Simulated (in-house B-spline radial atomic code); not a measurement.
**Tc³¹⁺: excited configurations**

Aim: the energies of several excited configurations of Tc³¹⁺ above a reference configuration, each from its own self-consistent run.

Program: in-house B-spline radial atomic code version 1. Level of theory: non-relativistic Hartree-Fock, average of configuration, point nucleus, basis-set limit. These are calculated values, not measurements, unless marked.

## (1) Starting point

```
element       : technetium (Z = 43)
charge        : +31
electrons     : 12
configuration : [Ne] 3s2
Hamiltonian   : non-relativistic
nucleus       : point
```

Outer shells as boxes (Hund's rule):

[Ne] 3s2
```
[Ne] core
3s [↑↓]
```

The run's settings:

```ini
Z = 43
electrons = 12.0
configuration = [Ne] 3s2
hamiltonian = nr
method = hf
spin_polarised = False
```

This reference run was done before. Its total energy is -3470.534327 hartree, and its levels are (the highest eight at most):

```csv
orbital,occupation,energy (eV),<r> (bohr)
1s,2,-22304.9,0.03541
2s,2,-4547.27,0.1513
2p,6,-4327.21,0.1298
3s,2,-1790.94,0.3677
```

## (2) Configuration [Ne] 5f1 5g1

The run's settings:

```ini
Z = 43
electrons = 12.0
configuration = [Ne] 5f1 5g1
hamiltonian = nr
method = hf
spin_polarised = False
```

Results of the run (chosen fields of its result record, rounded):

```text
status: converged
iterations: 7
energy [hartree]: {"total": -3379.11238096, "kinetic": 3379.11238431, "nuclear": -7131.05832721, "coulomb": 442.859431293, "exact_exchange": -70.0258693542}
orbitals [hartree, bohr; first row names the columns]:
  - ["name", "occ", "eps", "<r>"]
  - ["1s", 2.0, -823.99414, 0.035409]
  - ["2s", 2.0, -170.42326, 0.15113]
  - ["2p", 6.0, -162.62742, 0.12943]
  - ["5f", 1.0, -20.861274, 0.96378]
  - ["5g", 1.0, -20.818226, 0.84226]
sum_r [bohr^k]: {"-1": 165.8386, "1": 2.955694, "2": 2.006762}
energy_minus_base [hartree]: 91.4219462
```

Run time: 0.06 s. Hardware: 1 thread, shared host.

energy_minus_base is the energy less that of the reference run.

## (3) Configuration [He] 2s1 2p5 3s2 4f1 5f1

The run's settings:

```ini
Z = 43
electrons = 12.0
configuration = [He] 2s1 2p5 3s2 4f1 5f1
hamiltonian = nr
method = hf
spin_polarised = False
```

Results of the run:

```text
status: converged
iterations: 15
energy [hartree]: {"total": -3194.56152949, "kinetic": 3194.5615286, "nuclear": -6712.99129201, "coulomb": 378.221397547, "exact_exchange": -54.3531636201}
orbitals [hartree, bohr; first row names the columns]:
  - ["name", "occ", "eps", "<r>"]
  - ["1s", 2.0, -832.42654, 0.035382]
  - ["2s", 1.0, -175.09275, 0.14986]
  - ["2p", 5.0, -167.73679, 0.12743]
  - ["3s", 2.0, -68.828351, 0.35782]
  - ["4f", 1.0, -31.467761, 0.48602]
  - ["5f", 1.0, -22.939039, 1.009]
sum_r [bohr^k]: {"-1": 156.1161, "1": 3.068367, "2": 1.781307}
energy_minus_base [hartree]: 275.972798
```

Run time: 0.12 s. Hardware: 1 thread, shared host.

## (4) The excitation energies

| net move | configuration | energy above the reference (eV) | largest <r> (bohr) |
| --- | --- | --- | --- |
| 2×3s → 5f, 5g | [Ne] 5f1 5g1 | 2487.72 | 0.964 |
| 2p, 2s → 4f, 5f | [He] 2s1 2p5 3s2 4f1 5f1 | 7509.60 | 1.01 |

The lowest of them is 2×3s → 5f, 5g at 2487.72 eV and the highest 2p, 2s → 4f, 5f at 7509.60 eV. 2 of them lie more than 2 % above the ionisation threshold that Koopmans' theorem gives (1790.94 eV), where such states can decay by emitting an electron. Two partly filled shells share a symmetry and can mix in the average, which may lower the energy, for: 2p, 2s → 4f, 5f. These are averages over configurations, without correlation, not spectroscopic levels.
